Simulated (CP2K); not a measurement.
**GFN1-xTB run of InNH2F2 (SMILES [NH2][In]([F])[F])**

What is the vertical electron affinity of InNH2F2 at GFN1-xTB? 

Program for the calculation: CP2K 2026.2.

2 further runs of the same task are left out: 2 set aside as unsound or not needed. Runs told in other sessions of the task aren't counted.

### Step 1. The structure to begin with

InNH2F2 has 6 atoms, charge 0, and is taken as a singlet. SMILES: `[NH2][In]([F])[F]`. The shape is that of a PBE0-D4/def2-TZVP optimisation.

Bond lengths: N1–In2 1.998 Å, In2–F3 1.935 Å, In2–F4 1.935 Å, N1–H5 1.011 Å, N1–H6 1.011 Å. Angles: N1–In2–F3 124.1°, N1–In2–F4 124.1°, F3–In2–F4 111.4°, In2–N1–H5 114.2°, In2–N1–H6 114.2°, H5–N1–H6 109.1°.

### Step 2. A single-point energy at GFN1-xTB

molecule.xyz reads:

```xyz
6

N     -0.259900     1.155100    -0.280600
In     0.271400    -0.745700     0.029100
F      1.862900    -1.284900     0.989000
F     -0.617400    -2.265700    -0.773500
H      0.031700     1.791300     0.449400
H     -1.246600     1.285900    -0.459500
```

molecule.inp reads:

```
&GLOBAL
  PROJECT molecule
  RUN_TYPE ENERGY
  PRINT_LEVEL MEDIUM
&END
&FORCE_EVAL
  METHOD Quickstep
  &DFT
    &QS
      METHOD XTB
      EPS_DEFAULT 1.0E-10
      &XTB
        GFN_TYPE TBLITE
        &TBLITE
          METHOD GFN1
        &END
        CHECK_ATOMIC_CHARGES F
      &END
    &END
    # cluster boundary conditions
    &POISSON
      PERIODIC NONE
      POISSON_SOLVER ANALYTIC
    &END
    &SCF
      SCF_GUESS ATOMIC
      EPS_SCF 1.0E-06
      MAX_SCF 150
      ADDED_MOS 8
      &DIAGONALIZATION
        ALGORITHM STANDARD
      &END
      &MIXING
        METHOD DIRECT_P_MIXING
        ALPHA 0.4
      &END
    &END
    # extra output
    &PRINT
      &MOMENTS
        PERIODIC F
        REFERENCE COM
        MAX_MOMENT 1
      &END
      &MO ON
        ENERGIES T
        OCCUPATION_NUMBERS T
        NDIGITS 6
        &EACH
          QS_SCF 0
        &END
        ADD_LAST NUMERIC
      &END
      &HIRSHFELD OFF
      &END
    &END
  &END
  # structure
  &SUBSYS
    &CELL
      ABC 11.1 12.1 9.8
      PERIODIC NONE
    &END
    &TOPOLOGY
      COORD_FILE_NAME molecule.xyz
      COORD_FILE_FORMAT XYZ
      &CENTER_COORDINATES
      &END
    &END
  &END
&END
```

Command:

```console
$ OMP_NUM_THREADS=1 cp2k.psmp -i molecule.inp > molecule.out 2>&1
```

Standard output, shortened:

```text
CP2K| version string:                                       CP2K version 2026.2
[...]
 GLOBAL| Method name                                                        CP2K
[...]
 GLOBAL| Run type                                                         ENERGY
[...]
                             - Atoms:                                          6
[...]
                             - Spherical basis functions:                     25
[...]
 Number of electrons:                                                         24
[...]
  *** SCF run converged in    15 steps ***
[...]
  Fermi energy:                                                -0.33053962976905
[...]
 TB_DIPOLE| Moment [Debye]         -1.84199284       4.06879570       0.32680772
 TB_DIPOLE| Derivative [a.u.]       0.00000000       0.00000000       0.00000000
[...]
 ENERGY| Total FORCE_EVAL ( QS ) energy [hartree]            -16.099419874443139
[...]
```

It took 0.22 s on 1 thread of Arm Neoverse V2, shared host.

### Step 3. The doublet anion, same level

molecule.xyz is that of step 2.

molecule.inp reads:

```
&GLOBAL
  PROJECT_NAME molecule
  RUN_TYPE ENERGY
  PRINT_LEVEL MEDIUM
&END GLOBAL

&FORCE_EVAL
  METHOD Quickstep
  &DFT
    CHARGE -1
    MULTIPLICITY 2
    SPIN_POLARIZED T
    &QS
      METHOD XTB
      EPS_DEFAULT 1.0E-10
      &XTB
        GFN_TYPE TBLITE
        &TBLITE
          METHOD GFN1
        &END TBLITE
        CHECK_ATOMIC_CHARGES F
      &END XTB
    &END QS
    &POISSON
      PERIODIC NONE
      POISSON_SOLVER ANALYTIC
    &END POISSON
    &SCF
      SCF_GUESS ATOMIC
      EPS_SCF 1.0E-06
      MAX_SCF 150
      ADDED_MOS 8
      &DIAGONALIZATION
        ALGORITHM STANDARD
      &END DIAGONALIZATION
      &MIXING
        METHOD DIRECT_P_MIXING
        ALPHA 0.4
      &END MIXING
      &SMEAR ON
        METHOD FERMI_DIRAC
        ELECTRONIC_TEMPERATURE [K] 300
        FIXED_MAGNETIC_MOMENT 1.0
      &END SMEAR
    &END SCF
    &PRINT
      &MOMENTS
        PERIODIC F
        REFERENCE COM
        MAX_MOMENT 1
      &END MOMENTS
      &MO ON
        ENERGIES T
        OCCUPATION_NUMBERS T
        NDIGITS 6
        &EACH
          QS_SCF 0
        &END EACH
        ADD_LAST NUMERIC
      &END MO
      &HIRSHFELD OFF
      &END HIRSHFELD
    &END PRINT
  &END DFT
  &SUBSYS
    &CELL
      ABC 11.1 12.1 9.8
      PERIODIC NONE
    &END CELL
    &TOPOLOGY
      COORD_FILE_NAME molecule.xyz
      COORD_FILE_FORMAT XYZ
      &CENTER_COORDINATES
      &END CENTER_COORDINATES
    &END TOPOLOGY
  &END SUBSYS
&END FORCE_EVAL
```

Command:

```console
$ OMP_NUM_THREADS=1 cp2k.psmp -i molecule.inp > molecule.out 2>&1
```

Standard output, shortened:

```text
CP2K| version string:                                       CP2K version 2026.2
[...]
 GLOBAL| Method name                                                        CP2K
[...]
 GLOBAL| Run type                                                         ENERGY
[...]
                             - Atoms:                                          6
[...]
                             - Spherical basis functions:                     25
[...]
 Number of electrons:                                                         13
[...]
  *** SCF run converged in    11 steps ***
[...]
  Fermi energy:                                                -0.04855941448176
[...]
 TB_DIPOLE| Moment [Debye]         -1.22831588       2.38027791       0.40258047
 TB_DIPOLE| Derivative [a.u.]       0.00000000       0.00000000       0.00000000
[...]
 ENERGY| Total FORCE_EVAL ( QS ) energy [hartree]            -16.289582145384234
[...]
```

It took 0.24 s on 1 thread of Arm Neoverse V2, shared host.

### Step 4. What came out

Level: GFN1-xTB.

| quantity | value |
| --- | --- |
| singlet InNH2F2: total energy | -16.09942 Eh |
| singlet InNH2F2: dipole moment (from atomic charges alone) | 4.48 D |
| singlet InNH2F2: HOMO energy | -11.74 eV |
| singlet InNH2F2: LUMO energy | -8.10 eV |
| singlet InNH2F2: HOMO–LUMO gap | 3.64 eV |
| singlet InNH2F2: dispersion energy | -2.94 kJ/mol |
| doublet anion: total energy | -16.28958 Eh |
| doublet anion: HOMO energy (highest over α and β) | -2.32 eV |
| doublet anion: LUMO energy (lowest over α and β) | -1.96 eV |
| doublet anion: dispersion energy | -2.94 kJ/mol |
| vertical electron affinity (to the doublet anion) | 5.175 eV |

What this shows: At fixed nuclei the extra electron is bound by 5.17 eV (499 kJ/mol). A minimal valence basis can't be trusted even for the sign of an electron affinity. xTB total energies overstate such differences by several eV unless an empirical shift is taken off; none is applied here. The dipole (singlet InNH2F2) comes from point charges on the atoms alone, without atomic dipoles, so it is partial.
